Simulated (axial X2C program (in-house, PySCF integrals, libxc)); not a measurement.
**A two-component session on CnF⁻: properties at the nuclei**

Aim: properties at the nuclei of CnF⁻, with spin–orbit coupling in the Hamiltonian from the start.

The runs use an in-house X2C program for linear molecules on PySCF integrals; two-component X2C with atomic mean-field terms, Cn dyall-acv3z, F dyall-av3z.

All values are calculated.

### 1 The job

The input, task.json:

```json
{"zs": [112, 9], "q": -1, "bas": ["dyall-acv3z", "dyall-av3z"], "r0": 1.86, "levels": ["PBE0", "HF", "PBE", "BHandHLYP", "BP86"], "nst": 3}
```

Keys: zs atomic numbers; q charge; bas basis sets; r0 starting distance in Å; levels methods (HF also brings MP2); nst determinants followed.

The run is started by

```sh
$ python soeom_b.py task.json out
```

Nuclei are Gaussian, cores are contracted, and the Gaunt term is on.

### 2 Expectation values, lowest determinant

R = 2.466 Å. State: Ω = 0 (closed shell).

Output of the PBE0 run:

```text
two-component X2C + atomic mean field  PBE0
basis functions 277  fitting functions 1257  grid points 5081
iter        total energy     max residual
   1     -47357.347643463     2.49e-05
   2     -47357.347643450     4.65e-05
   3     -47357.347643482     8.59e-06
   4     -47357.347643483     2.28e-06
converged
one-electron -64004.88009772  Coulomb 17226.25730677  exact exchange -179.10211646  xc functional -553.54194881  nuclear repulsion 216.30601322  atomic mean-field constant -62.38680050
```

The highest occupied spinor is 52% F p, 28% Cn d, 9% Cn p.

| level | qzz Cn (a.u.) | qzz F (a.u.) |
| --- | --- | --- |
| PBE0 | -10.62 | 0.57 |
| HF | -10.86 | 0.36 |
| PBE | -10.24 | 0.62 |
| BHandHLYP | -10.52 | 0.48 |
| BP86 | -10.31 | 0.63 |

qzz is the electric field gradient, eQq0 = 234.96 MHz × Q/barn × qzz. The operators were transformed with the bare-nucleus X2C matrices.

### 3 Summary of results

| quantity | value |
| --- | --- |
| lowest determinant | Ω = 0 (closed shell) |
| qzz Cn (a.u.), PBE0 | -10.62 |
| qzz F (a.u.), PBE0 | 0.57 |

In words: The expectation values come from single determinants, which for open shells can mix terms of unlike spin or miss the lowest Ω, so a determinant need not be a state. qzz is the electric field gradient, eQq0 = 234.96 MHz × Q/barn × qzz. The operators were transformed with the bare-nucleus X2C matrices.

The run behind this (2 atoms in its input) took 4.5 s (wall time) on one thread of Arm Neoverse V1. The host was shared with other jobs, which can slow a run.
